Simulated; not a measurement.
# LaGaH5: from a guess to a relaxed structure

Where does this trial cell of LaGaH5 go when cell and atoms are let free?

Computed with an electronic-structure code (DFT PBE, scalar-relativistic, plane waves, PAW, unless a step's input says otherwise).

**1. The structure to begin with**

It takes space group P4/mmm (No. 123, tetragonal). Conventional cell: a = 3.718 Å, b = 3.718 Å, c = 6.011 Å, α = 90.00°, β = 90.00°, γ = 90.00°. Around La (site symmetry 4/mmm) lie 8 H at 2.21 Å. Ga (site symmetry 4/mmm) is surrounded by 12 H at 2.60 to 2.63 Å. H (site symmetry 4/mmm) has 8 H at 2.60 Å and 4 Ga at 2.63 Å as nearest neighbours. 

As a file:

```cif
data_structure
_symmetry_space_group_name_H-M 'P4/mmm'
_symmetry_Int_Tables_number 123
_cell_length_a 3.7179
_cell_length_b 3.7179
_cell_length_c 6.0109
_cell_angle_alpha 90.000
_cell_angle_beta 90.000
_cell_angle_gamma 90.000
_cell_volume 83.09
loop_
_atom_site_label
_atom_site_type_symbol
_atom_site_symmetry_multiplicity
_atom_site_Wyckoff_symbol
_atom_site_fract_x
_atom_site_fract_y
_atom_site_fract_z
_atom_site_occupancy
La1 La 1 b 0.00000 0.00000 0.50000 1
Ga1 Ga 1 a 0.00000 0.00000 0.00000 1
H1 H 1 c 0.50000 0.50000 0.00000 1
H2 H 4 i 0.00000 0.50000 0.30190 1
```

The cell is invented: species swapped into a database cell of TbIn5Rh (P4/mmm, No. 123), with Ga on the Tb sites, H on the In sites and La on the Rh sites. Its size is a rough estimate.

**2. The guess as it stands, on a coarse mesh**

Input file input.yaml:

```yaml
crystal:
  lattice:
    - [3.71790071, 0.0, 0.0]
    - [0.0, 3.71790071, 0.0]
    - [0.0, 0.0, 6.01087552]
  atoms:
    - { symbol: La, position: [0.0, 0.0, 0.5] }
    - { symbol: Ga, position: [0.0, 0.0, 0.0] }
    - { symbol: H, position: [0.5, 0.5, 0.0] }
    - { symbol: H, position: [0.0, 0.5, 0.3019] }
    - { symbol: H, position: [0.5, 0.0, 0.3019] }
    - { symbol: H, position: [0.0, 0.5, 0.6981] }
    - { symbol: H, position: [0.5, 0.0, 0.6981] }
basis:
  ecutwfc: 420
kpoints:
  mp_grid: { grid: [6, 6, 4] }
hamiltonian:
  xc: pbe
scf:
  occupations: { method: gaussian, width: 0.1 }
  lower_state_search: "off"
output:
  forces: true
  stress: true
  eigenvalues: true
```

The run is started by

```bash
dft run input.yaml --threads 1 --pin off --max-ram 2048MiB --backend cpu --events-out ev --progress --plain --runs-dir out
```

What it wrote (excerpt; [...] marks lines left out):

```text
Warning: RAYON_NUM_THREADS=1 ignored (pool sized by the plan → 1); use --threads N
[...]
Pseudopotentials: kind: paw
Pseudopotential: La, paw, valence charge 11, recommended cutoff 420 eV (normal), La.paw
Pseudopotential: Ga, paw, valence charge 13, recommended cutoff 420 eV (normal), Ga.paw
Pseudopotential: H, paw, valence charge 1, recommended cutoff 420 eV (normal), H.paw
Functional definition: PBE
[...]
Crystal: 7 atoms, lattice volume = 83.087 Å³
Basis set: ecut = 420 eV, 1613 PW (Γ), exchange–correlation on 50×50×90 points (8 copies of the dense FFT grid, shifted against one another)
Bands: 22, of which v1, the nominal top of the filled ones, is band 15 counted from 1 (14 counted from 0)
Symmetry: 16 space group operations
[...]
E sigma→0 (E₀):  -10109.502824 eV
Entropy (-TS):   -0.010040 eV (-1.434 meV/atom)
Fermi energy:    5.652323 eV
[...]
--- Forces (eV/Å), atoms counted from 1 ---
  atom   1  La     0.00000000     0.00000000     0.00000000
  atom   2  Ga    -0.00000000     0.00000000     0.00000000
  atom   3  H      0.00000000     0.00000000     0.00000000
  atom   4  H      0.00000000     0.00000000    -0.86058621
  atom   5  H      0.00000000     0.00000000    -0.86058621
  atom   6  H      0.00000000     0.00000000     0.86058621
  atom   7  H      0.00000000     0.00000000     0.86058621
[...]
--- Stress (GPa, compression-positive) ---
        4.694902       0.000000       0.000000
        0.000000       4.694902       0.000000
        0.000000       0.000000      11.400908
  P = ⅓ Tr σ = 6.9302 GPa (69.302 kbar)
--- Band table (eV; the first three rows and the last of 30) ---
[... band rows left out ...]
[...]
```

Wall time 4.4 s (1 thread of Intel Xeon Platinum 8259CL at 2.50GHz (Skylake/Cascade Lake), shared host); peak memory 0.43 GiB.

Read-out: pressure 6.9 GPa, largest force 0.86 eV/Å, gap on this mesh none (metal). A guess like this is first relaxed loosely on the coarse mesh.

(Part 1 of 3 ends here.)
